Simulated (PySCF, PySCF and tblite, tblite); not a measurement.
**C9H12: conformers and averaged spectra**

Which conformers does C9H12 (`CCCc1ccccc1`) populate, and what do their averaged NMR parameters look like?

Programs: PySCF 2.14.0 with density-fitted response routines of our own, and tblite 0.8.0. All values are computed, except where a source is named. Atoms count from 0 throughout.

### Step 1. The starting structure

21 atoms, charge 0, multiplicity 1; geometry from: MMFF94s geometry.

Bonds of the start (Å): C0–C1 1.51, C0–H10 1.10, C0–H11 1.08, C0–H9 1.09, C1–C2 1.54, C1–H12 1.10, C1–H13 1.10, C2–C3 1.50, C2–H14 1.10, C2–H15 1.10, C3–C4 1.41, C3–C8 1.39, C4–C5 1.39, C4–H16 1.08, C5–C6 1.40, C5–H17 1.09, C6–C7 1.38, C6–H18 1.09, C7–C8 1.40, C7–H19 1.08, C8–H20 1.09.

### Step 2. GFN2-xTB relaxation, conformer 1

Job settings and geometry (Å):

```
{"job": {"xc": "GFN2-xTB", "basis": "xTB", "kind": "relax"}, "charge": 0, "multiplicity": 1}
C     -2.339100     0.930700    -0.602600
C     -2.159200    -0.144800     0.441000
C     -1.054200    -1.163200     0.086400
C      0.327200    -0.568500     0.066100
C      0.973000    -0.262400     1.285300
C      2.254000     0.283800     1.267800
C      2.911000     0.523000     0.057500
C      2.283700     0.214900    -1.136700
C      0.997600    -0.338500    -1.134100
H     -2.566500     0.494100    -1.577100
H     -3.192500     1.575600    -0.329100
H     -1.464200     1.564200    -0.691000
H     -3.106400    -0.688600     0.577500
H     -1.932700     0.319500     1.414500
H     -1.292700    -1.602300    -0.889200
H     -1.085600    -1.985700     0.816700
H      0.479600    -0.436200     2.232600
H      2.750200     0.519900     2.208700
H      3.909900     0.947700     0.061800
H      2.789400     0.395700    -2.078400
H      0.508400    -0.561900    -2.078100
```

Command:

```
> OMP_NUM_THREADS=1 python ens_run.py task.json out
```

The driver reads the study from task.json and runs its stages one after another.

The program printed:

```text
step      E/eV     max force
  0    -690.56082    0.945
  1    -690.58980    0.429
  2    -690.59760    0.267
  3    -690.60564    0.120
  4    -690.60690    0.077
  5    -690.60779    0.071
  6    -690.60881    0.079
  7    -690.60968    0.067
  8    -690.61022    0.051
  9    -690.61063    0.055
 10    -690.61105    0.046
 11    -690.61149    0.047
 12    -690.61187    0.046
 13    -690.61219    0.046
 14    -690.61256    0.058
 15    -690.61308    0.077
 16    -690.61368    0.070
 17    -690.61422    0.052
 18    -690.61463    0.045
 19    -690.61498    0.048
 20    -690.61530    0.058
 21    -690.61560    0.043
 22    -690.61590    0.035
 23    -690.61590    0.035
 24    -690.61604    0.028
 25    -690.61628    0.024
 26    -690.61633    0.024
 27    -690.61651    0.027
 28    -690.61666    0.031
 29    -690.61683    0.027
 30    -690.61697    0.032
 31    -690.61712    0.040
 32    -690.61730    0.041
 33    -690.61753    0.032
 34    -690.61773    0.032
 35    -690.61792    0.034
 36    -690.61812    0.033
 37    -690.61836    0.035
 38    -690.61858    0.031
 39    -690.61875    0.023
 40    -690.61888    0.028
 41    -690.61901    0.029
 42    -690.61914    0.025
 43    -690.61928    0.023
 44    -690.61941    0.028
 45    -690.61955    0.027
 46    -690.61968    0.027
 47    -690.61978    0.026
 48    -690.61987    0.021
 49    -690.61996    0.022
 50    -690.62007    0.022
 51    -690.62021    0.029
 52    -690.62036    0.034
 53    -690.62048    0.029
 54    -690.62058    0.023
 55    -690.62067    0.018
 56    -690.62072    0.017
 57    -690.62076    0.013
 58    -690.62079    0.013
 59    -690.62082    0.011
 60    -690.62083    0.009
 61    -690.62085    0.010
 62    -690.62086    0.008
 63    -690.62087    0.007
 64    -690.62088    0.008
 65    -690.62089    0.006
 66    -690.62089    0.007
 67    -690.62090    0.007
 68    -690.62091    0.007
 69    -690.62092    0.009
 70    -690.62093    0.008
 71    -690.62094    0.007
 72    -690.62095    0.008
 73    -690.62096    0.011
 74    -690.62097    0.014
 75    -690.62099    0.012
 76    -690.62101    0.009
 77    -690.62102    0.009
 78    -690.62104    0.009
 79    -690.62105    0.010
 80    -690.62106    0.010
 81    -690.62107    0.009
 82    -690.62109    0.010
 83    -690.62111    0.012
 84    -690.62114    0.011
 85    -690.62116    0.009
 86    -690.62117    0.010
 87    -690.62119    0.012
 88    -690.62121    0.011
 89    -690.62122    0.007
 90    -690.62122    0.005
 91    -690.62123    0.007
 92    -690.62123    0.007
 93    -690.62124    0.005
 94    -690.62124    0.004
```

Hardware: 1 thread of Arm Neoverse V1, shared host.

Gain 0.060 eV; displacement 0.10 Å root mean square.

GFN2-xTB relaxation, conformer 2:

Job settings and geometry (Å):

```
{"job": {"xc": "GFN2-xTB", "basis": "xTB", "kind": "relax"}, "charge": 0, "multiplicity": 1}
C     -3.288100    -0.347000    -0.092000
C     -1.835000    -0.033900    -0.360400
C     -0.956600    -0.379900     0.868000
C      0.489800    -0.067800     0.605400
C      1.331000    -1.050200     0.066300
C      2.671100    -0.764500    -0.190700
C      3.190400     0.499400     0.109200
C      2.365800     1.478200     0.663300
C      1.020300     1.187400     0.907700
H     -3.901400    -0.096900    -0.967400
H     -3.445600    -1.407900     0.129300
H     -3.679200     0.236300     0.755700
H     -1.729500     1.024300    -0.596200
H     -1.489200    -0.610400    -1.227000
H     -1.081700    -1.427400     1.128500
H     -1.311000     0.189200     1.753700
H      0.945200    -2.031400    -0.182000
H      3.320700    -1.530900    -0.616900
H      4.235400     0.720500    -0.074100
H      2.763600     2.459000     0.897200
H      0.375000     1.970800     1.333100
```

The program printed:

```text
step      E/eV     max force
  0    -690.55375    0.798
  1    -690.58830    0.346
  2    -690.60131    0.231
  3    -690.60973    0.177
  4    -690.61193    0.101
  5    -690.61283    0.060
  6    -690.61354    0.062
  7    -690.61405    0.047
  8    -690.61429    0.030
  9    -690.61429    0.030
 10    -690.61438    0.021
 11    -690.61458    0.029
 12    -690.61465    0.028
 13    -690.61481    0.031
 14    -690.61492    0.025
 15    -690.61505    0.033
 16    -690.61518    0.036
 17    -690.61529    0.028
 18    -690.61535    0.018
 19    -690.61540    0.016
 20    -690.61543    0.014
 21    -690.61547    0.017
 22    -690.61551    0.016
 23    -690.61556    0.016
 24    -690.61562    0.016
 25    -690.61566    0.013
 26    -690.61569    0.011
 27    -690.61571    0.011
 28    -690.61574    0.018
 29    -690.61581    0.020
 30    -690.61589    0.022
 31    -690.61597    0.018
 32    -690.61604    0.021
 33    -690.61611    0.020
 34    -690.61619    0.022
 35    -690.61628    0.023
 36    -690.61635    0.019
 37    -690.61640    0.015
 38    -690.61643    0.013
 39    -690.61645    0.007
 40    -690.61646    0.005
 41    -690.61647    0.004
 42    -690.61647    0.005
 43    -690.61647    0.005
 44    -690.61648    0.003
```

Hardware: 1 thread of Arm Neoverse V1, shared host.

The energy fell by 0.063 eV, and the atoms moved 0.04 Å (root mean square).

### Step 3. Shieldings, conformer 1: mPW1PW91/pcSseg-1 in chloroform

Job settings and geometry (Å):

```
{"job": {"xc": "mPW1PW91", "basis": "pcSseg-1", "solvent": "chloroform", "kind": "nmr", "pop": true}, "charge": 0, "multiplicity": 1}
C     -2.227408     0.928233    -0.619705
C     -2.132510    -0.151154     0.450644
C     -1.070385    -1.206309     0.113501
C      0.307090    -0.608334     0.084083
C      0.958873    -0.297553     1.271670
C      2.211704     0.287469     1.259396
C      2.834135     0.570114     0.055144
C      2.196597     0.260966    -1.133555
C      0.941850    -0.323128    -1.117522
H     -2.482189     0.489777    -1.582392
H     -2.994027     1.655144    -0.360923
H     -1.277876     1.449361    -0.719869
H     -3.101120    -0.645552     0.555305
H     -1.886829     0.310705     1.409278
H     -1.303502    -1.650828    -0.856197
H     -1.107791    -1.995871     0.868149
H      0.478890    -0.520209     2.214507
H      2.705432     0.522854     2.191264
H      3.812632     1.027517     0.043846
H      2.677534     0.476090    -2.077045
H      0.449978    -0.562348    -2.050049
```

The program printed:

```text
coarse grid: 17216 points
cycle   1  E = -349.9583605789  dE =  1.305e+00  |g| = 4.314e-01  |ddm| = 4.245e+00
cycle   2  E = -349.9615045939  dE = -3.144e-03  |g| = 4.366e-01  |ddm| = 9.421e-01
cycle   3  E = -350.0120222446  dE = -5.052e-02  |g| = 3.096e-02  |ddm| = 4.293e-01
cycle   4  E = -350.0121469485  dE = -1.247e-04  |g| = 2.047e-02  |ddm| = 4.567e-02
cycle   5  E = -350.0122432762  dE = -9.633e-05  |g| = 6.446e-03  |ddm| = 2.240e-02
cycle   6  E = -350.0122533050  dE = -1.003e-05  |g| = 1.914e-03  |ddm| = 7.006e-03
cycle   7  E = -350.0122542715  dE = -9.665e-07  |g| = 1.978e-04  |ddm| = 1.946e-03
final grid: 165336 points
cycle   8  E = -350.0688982101  dE = -5.966e-05  |g| = 6.457e-03  |ddm| = 5.607e-02
cycle   9  E = -350.0688975320  dE =  6.781e-07  |g| = 6.793e-03  |ddm| = 1.355e-02
cycle  10  E = -350.0689096118  dE = -1.208e-05  |g| = 5.824e-04  |ddm| = 6.667e-03
cycle  11  E = -350.0689096764  dE = -6.461e-08  |g| = 3.111e-04  |ddm| = 8.309e-04
cycle  12  E = -350.0689097013  dE = -2.484e-08  |g| = 7.029e-05  |ddm| = 3.118e-04
cycle  13  E = -350.0689097025  dE = -1.184e-09  |g| = 2.199e-05  |ddm| = 8.482e-05
cycle  14  E = -350.0689097026  dE = -1.219e-10  |g| = 2.534e-06  |ddm| = 2.218e-05
converged SCF energy = -350.0689097026

GIAO shielding tensors (ppm)
atom      isotropic    diamagn.    paramagn.     s11        s22        s33       span
  0 C      172.174     248.246     -76.072    159.550    173.306    183.665     24.116
  1 C      156.531     247.713     -91.182    143.347    156.485    169.762     26.415
  2 C      144.882     246.146    -101.264    136.117    139.306    159.223     23.105
  3 C       36.857     261.940    -225.083    -62.704     -3.821    177.097    239.801
  4 C       52.234     251.072    -198.838    -54.409     41.258    169.853    224.261
  5 C       51.587     253.706    -202.119    -60.271     37.590    177.443    237.714
  6 C       54.858     253.803    -198.945    -54.605     39.960    179.220    233.825
  7 C       52.618     253.660    -201.042    -58.292     39.124    177.020    235.312
  8 C       49.850     251.245    -201.395    -58.666     45.459    162.757    221.423
  9 H       31.137      30.424       0.713     27.280     28.763     37.367     10.086
 10 H       30.821      28.486       2.335     25.918     27.852     38.695     12.776
 11 H       31.075      32.045      -0.970     25.472     32.812     34.941      9.470
 12 H       29.912      29.489       0.423     25.140     27.889     36.708     11.568
 13 H       30.350      31.882      -1.532     25.561     29.650     35.838     10.278
 14 H       29.460      32.138      -2.678     25.735     28.516     34.129      8.394
 15 H       28.581      30.966      -2.385     24.615     27.226     33.903      9.288
 16 H       24.108      33.310      -9.202     20.311     22.689     29.324      9.014
 17 H       23.989      30.204      -6.215     20.574     24.471     26.922      6.348
 18 H       24.149      29.500      -5.351     20.795     25.053     26.598      5.803
 19 H       24.082      30.364      -6.283     20.640     24.571     27.035      6.395
 20 H       24.198      33.741      -9.543     20.789     22.853     28.952      8.163
```

Wall time 51 s (1 thread of Arm Neoverse V1, shared host); peak memory 1.1 GiB.

In short: HOMO -7.04 eV, LUMO -0.17 eV; dipole 0.55 D.

The fields below are evaluated on a grid from the run's orbitals.

Frontier orbitals at mPW1PW91/pcSseg-1, with the share of their density that lies nearest to each atom:

```
orbital  energy (eV)                                                                    lies on
   HOMO        -7.04                     C3, C6 about 25 % each; C4 10 %; C7, C8 about 8 % each
   LUMO        -0.17  C4, C7 about 22 % each; 4 C atoms about 8 % each; H16, H19 about 6 % each
```

ELF in a plane through or near 6 of the atoms.

Ten even steps from ' ' (0.00) to '@' (1.00):
```
                                                        
                                                        
                                                        
                      ::@@%%==                          
            ::++--    ##@@@@%%                          
            **@@%%::..##@@@@%%    ----                  
            ++%%%%++++++@@@@==  --##**::--==..          
            ..++==::@@--::++..  ==%%####@@@@**          
            ::**##--##++##%%--  ==++..%%@@@@##          
      ..**##**==++++....****++..==++..######::          
      --%%@@%%....==    ++**++....++%%++..              
      ::##%%**++%%**********::    --++++--              
        ..::..--**::**%%**++..  ..==@@@@@@--            
            ..##@@##++++====..    **@@@@@@##            
            ++@@@@@@==....::      ==@@@@@@++            
            **@@@@%%::              --++::              
            ..**%%==                                    
                                                        
                                                        
                                                        
```
The map spans 12.9 Å across and 9.7 Å up, centred on the molecule. Atoms in the plane (x, y in Å): C1 (2.1, 0.5), C4 (-1.0, 1.3), C5 (-2.3, 1.1), C6 (-2.9, -0.2), H9 (2.5, -1.6), H16 (-0.6, 2.3).

log10 of the density (e/Å³) in the same plane.

Values, 10 rows by 14 columns:
```
-4.0 -4.0 -4.0 -4.0 -4.0 -4.0 -4.0 -4.0 -4.0 -4.0 -4.0 -4.0 -4.0 -4.0
-4.0 -4.0 -4.0 -3.7 -3.4 -3.1 -2.7 -3.0 -3.9 -4.0 -4.0 -4.0 -4.0 -4.0
-4.0 -4.0 -3.4 -2.0 -1.6 -1.6 -0.7 -1.4 -2.5 -2.4 -2.9 -3.7 -4.0 -4.0
-4.0 -4.0 -2.8 -1.1 -0.2 -0.2  0.2 -0.9 -1.1 -0.8 -1.3 -2.3 -3.7 -4.0
-4.0 -3.3 -2.0 -0.8  0.2  0.1  0.1 -0.6 -0.3  1.1  0.0 -1.6 -3.2 -4.0
-4.0 -2.8 -1.2  0.0  0.7 -0.7 -0.3 -0.5 -0.7  0.0 -0.8 -2.2 -3.6 -4.0
-4.0 -3.2 -1.9 -0.9  0.1  0.1 -0.3 -1.1 -1.1 -0.2 -0.7 -2.4 -3.9 -4.0
-4.0 -4.0 -3.1 -1.4 -0.1 -0.8 -1.3 -1.7 -1.9 -1.0 -1.3 -2.8 -4.0 -4.0
-4.0 -4.0 -3.9 -2.4 -1.7 -2.2 -2.7 -3.0 -3.2 -2.8 -3.0 -3.9 -4.0 -4.0
-4.0 -4.0 -4.0 -4.0 -3.6 -3.9 -4.0 -4.0 -4.0 -4.0 -4.0 -4.0 -4.0 -4.0
```
The map spans 12.9 Å across and 9.7 Å up, centred on the molecule. Atoms in the plane (x, y in Å): C1 (2.1, 0.5), C4 (-1.0, 1.3), C5 (-2.3, 1.1), C6 (-2.9, -0.2), H9 (2.5, -1.6), H16 (-0.6, 2.3).

On the surface of density 0.002 e/bohr³ the electrostatic potential runs from -0.93 V near C6 to 0.79 V near H16.

### Step 4. Single-point energy, conformer 1: PBE0/def2-SVP in chloroform

Changed since step 3:

```diff
@@ -1,2 +1,2 @@
-{"job": {"xc": "mPW1PW91", "basis": "pcSseg-1", "solvent": "chloroform", "kind": "nmr", "pop": true}, "charge": 0, "multiplicity": 1}
+{"job": {"xc": "PBE0", "basis": "def2-SVP", "solvent": "chloroform", "kind": "sp"}, "charge": 0, "multiplicity": 1}
 C     -2.227408     0.928233    -0.619705
```

The program printed:

```text
coarse grid: 17216 points
cycle   1  E = -349.4173627037  dE =  1.226e+00  |g| = 3.968e-01  |ddm| = 5.230e+00
cycle   2  E = -349.4223431444  dE = -4.980e-03  |g| = 3.933e-01  |ddm| = 9.881e-01
cycle   3  E = -349.4646076272  dE = -4.226e-02  |g| = 2.800e-02  |ddm| = 4.635e-01
cycle   4  E = -349.4647112014  dE = -1.036e-04  |g| = 1.911e-02  |ddm| = 5.310e-02
cycle   5  E = -349.4647998378  dE = -8.864e-05  |g| = 5.506e-03  |ddm| = 2.484e-02
cycle   6  E = -349.4648073246  dE = -7.487e-06  |g| = 1.698e-03  |ddm| = 7.333e-03
final grid: 165336 points
cycle   7  E = -349.5182080118  dE = -5.102e-05  |g| = 8.721e-03  |ddm| = 6.261e-02
cycle   8  E = -349.5182056349  dE =  2.377e-06  |g| = 9.369e-03  |ddm| = 1.950e-02
cycle   9  E = -349.5182290834  dE = -2.345e-05  |g| = 9.224e-04  |ddm| = 9.803e-03
cycle  10  E = -349.5182292987  dE = -2.153e-07  |g| = 2.957e-04  |ddm| = 1.330e-03
cycle  11  E = -349.5182293219  dE = -2.326e-08  |g| = 7.818e-05  |ddm| = 4.620e-04
cycle  12  E = -349.5182293234  dE = -1.512e-09  |g| = 2.458e-05  |ddm| = 1.054e-04
cycle  13  E = -349.5182293236  dE = -1.494e-10  |g| = 4.027e-06  |ddm| = 3.136e-05
converged SCF energy = -349.5182293236
```

Run time: 15 s. Hardware: 1 thread of Arm Neoverse V1, shared host; peak memory 0.81 GiB.

Key values: HOMO -6.95 eV, LUMO -0.03 eV; dipole 0.49 D.

### Step 5. Shieldings, conformer 2: mPW1PW91/pcSseg-1 in chloroform

Job settings and geometry (Å):

```
{"job": {"xc": "mPW1PW91", "basis": "pcSseg-1", "solvent": "chloroform", "kind": "nmr", "pop": false}, "charge": 0, "multiplicity": 1}
C     -3.279908    -0.335189    -0.108994
C     -1.803935    -0.037204    -0.337519
C     -0.957688    -0.383570     0.893399
C      0.491131    -0.082887     0.640073
C      1.325384    -1.041121     0.078492
C      2.650531    -0.752547    -0.194616
C      3.160426     0.502764     0.089165
C      2.337385     1.466157     0.646626
C      1.012712     1.174119     0.918357
H     -3.861935    -0.082632    -0.992250
H     -3.427512    -1.390911     0.108750
H     -3.661264     0.243180     0.729897
H     -1.674467     1.021571    -0.572846
H     -1.441094    -0.611497    -1.192861
H     -1.083425    -1.443381     1.125557
H     -1.315349     0.197135     1.746454
H      0.932811    -2.023893    -0.142785
H      3.287735    -1.509327    -0.629288
H      4.195358     0.728967    -0.121992
H      2.729382     2.447806     0.871075
H      0.374802     1.929404     1.355936
```

The program printed:

```text
coarse grid: 17216 points
cycle   1  E = -349.9588602376  dE =  1.302e+00  |g| = 4.289e-01  |ddm| = 4.257e+00
cycle   2  E = -349.9639466907  dE = -5.086e-03  |g| = 4.260e-01  |ddm| = 9.344e-01
cycle   3  E = -350.0121727975  dE = -4.823e-02  |g| = 2.571e-02  |ddm| = 4.082e-01
cycle   4  E = -350.0122702152  dE = -9.742e-05  |g| = 1.587e-02  |ddm| = 3.761e-02
cycle   5  E = -350.0123312788  dE = -6.106e-05  |g| = 3.621e-03  |ddm| = 1.773e-02
cycle   6  E = -350.0123342732  dE = -2.994e-06  |g| = 7.565e-04  |ddm| = 3.671e-03
final grid: 165336 points
cycle   7  E = -350.0696940746  dE = -4.789e-05  |g| = 6.289e-03  |ddm| = 4.911e-02
cycle   8  E = -350.0696929640  dE =  1.111e-06  |g| = 6.703e-03  |ddm| = 1.353e-02
cycle   9  E = -350.0697048354  dE = -1.187e-05  |g| = 7.673e-04  |ddm| = 6.689e-03
cycle  10  E = -350.0697049831  dE = -1.477e-07  |g| = 2.358e-04  |ddm| = 8.890e-04
cycle  11  E = -350.0697049974  dE = -1.431e-08  |g| = 5.765e-05  |ddm| = 2.486e-04
cycle  12  E = -350.0697049982  dE = -7.971e-10  |g| = 1.570e-05  |ddm| = 6.689e-05
converged SCF energy = -350.0697049982

GIAO shielding tensors (ppm)
atom      isotropic    diamagn.    paramagn.     s11        s22        s33       span
  0 C      168.733     245.004     -76.271    158.660    160.383    187.156     28.496
  1 C      151.546     248.472     -96.926    139.513    142.325    172.800     33.287
  2 C      142.358     249.047    -106.689    129.662    130.077    167.335     37.673
  3 C       35.051     260.804    -225.753    -62.089     -8.885    176.127    238.216
  4 C       52.303     251.283    -198.980    -53.378     44.124    166.164    219.542
  5 C       51.820     253.890    -202.070    -59.394     37.706    177.149    236.543
  6 C       55.168     253.935    -198.766    -54.293     40.282    179.516    233.810
  7 C       51.832     253.907    -202.075    -59.381     37.727    177.149    236.530
  8 C       52.309     251.024    -198.715    -53.362     44.124    166.165    219.527
  9 H       30.442      27.284       3.158     26.047     27.376     37.904     11.857
 10 H       30.671      28.484       2.187     26.316     29.131     36.565     10.249
 11 H       30.672      28.372       2.300     26.319     29.131     36.567     10.248
 12 H       30.261      33.062      -2.801     25.256     31.554     33.973      8.717
 13 H       30.264      33.139      -2.875     25.257     31.565     33.970      8.714
 14 H       29.173      33.117      -3.944     24.993     29.562     32.963      7.970
 15 H       29.171      33.099      -3.927     24.993     29.556     32.964      7.971
 16 H       24.149      33.924      -9.775     20.377     22.920     29.151      8.775
 17 H       24.049      30.347      -6.299     20.619     24.521     27.007      6.389
 18 H       24.186      29.270      -5.083     20.830     25.077     26.651      5.821
 19 H       24.050      30.147      -6.098     20.620     24.522     27.007      6.386
 20 H       24.150      33.786      -9.636     20.377     22.923     29.150      8.772
```

Run time: 36 s. Hardware: 1 thread of Arm Neoverse V1, shared host; peak memory 1.1 GiB.

This run: HOMO -7.02 eV, LUMO -0.13 eV; dipole 0.59 D.

### Step 6. Single-point energy, conformer 2: PBE0/def2-SVP in chloroform

Changed since step 5:

```diff
@@ -1,2 +1,2 @@
-{"job": {"xc": "mPW1PW91", "basis": "pcSseg-1", "solvent": "chloroform", "kind": "nmr", "pop": false}, "charge": 0, "multiplicity": 1}
+{"job": {"xc": "PBE0", "basis": "def2-SVP", "solvent": "chloroform", "kind": "sp"}, "charge": 0, "multiplicity": 1}
 C     -3.279908    -0.335189    -0.108994
```

The program printed:

```text
coarse grid: 17216 points
cycle   1  E = -349.4178175077  dE =  1.222e+00  |g| = 3.944e-01  |ddm| = 5.222e+00
cycle   2  E = -349.4243777916  dE = -6.560e-03  |g| = 3.836e-01  |ddm| = 9.853e-01
cycle   3  E = -349.4647290229  dE = -4.035e-02  |g| = 2.391e-02  |ddm| = 4.541e-01
cycle   4  E = -349.4648127899  dE = -8.377e-05  |g| = 1.554e-02  |ddm| = 4.380e-02
cycle   5  E = -349.4648744012  dE = -6.161e-05  |g| = 3.170e-03  |ddm| = 1.988e-02
cycle   6  E = -349.4648766972  dE = -2.296e-06  |g| = 1.020e-03  |ddm| = 4.737e-03
final grid: 165336 points
cycle   7  E = -349.5189543118  dE = -4.130e-05  |g| = 8.384e-03  |ddm| = 4.377e-02
cycle   8  E = -349.5189523118  dE =  2.000e-06  |g| = 8.880e-03  |ddm| = 2.051e-02
cycle   9  E = -349.5189739265  dE = -2.161e-05  |g| = 1.144e-03  |ddm| = 1.098e-02
cycle  10  E = -349.5189742887  dE = -3.622e-07  |g| = 2.101e-04  |ddm| = 1.442e-03
cycle  11  E = -349.5189742997  dE = -1.099e-08  |g| = 5.990e-05  |ddm| = 2.870e-04
cycle  12  E = -349.5189743005  dE = -8.831e-10  |g| = 1.821e-05  |ddm| = 8.687e-05
converged SCF energy = -349.5189743005
```

Run time: 14 s. Hardware: 1 thread of Arm Neoverse V1, shared host; peak memory 0.82 GiB.

In short: HOMO -6.94 eV, LUMO 0.00 eV; dipole 0.55 D.

(Part 1 of 3 ends here.)
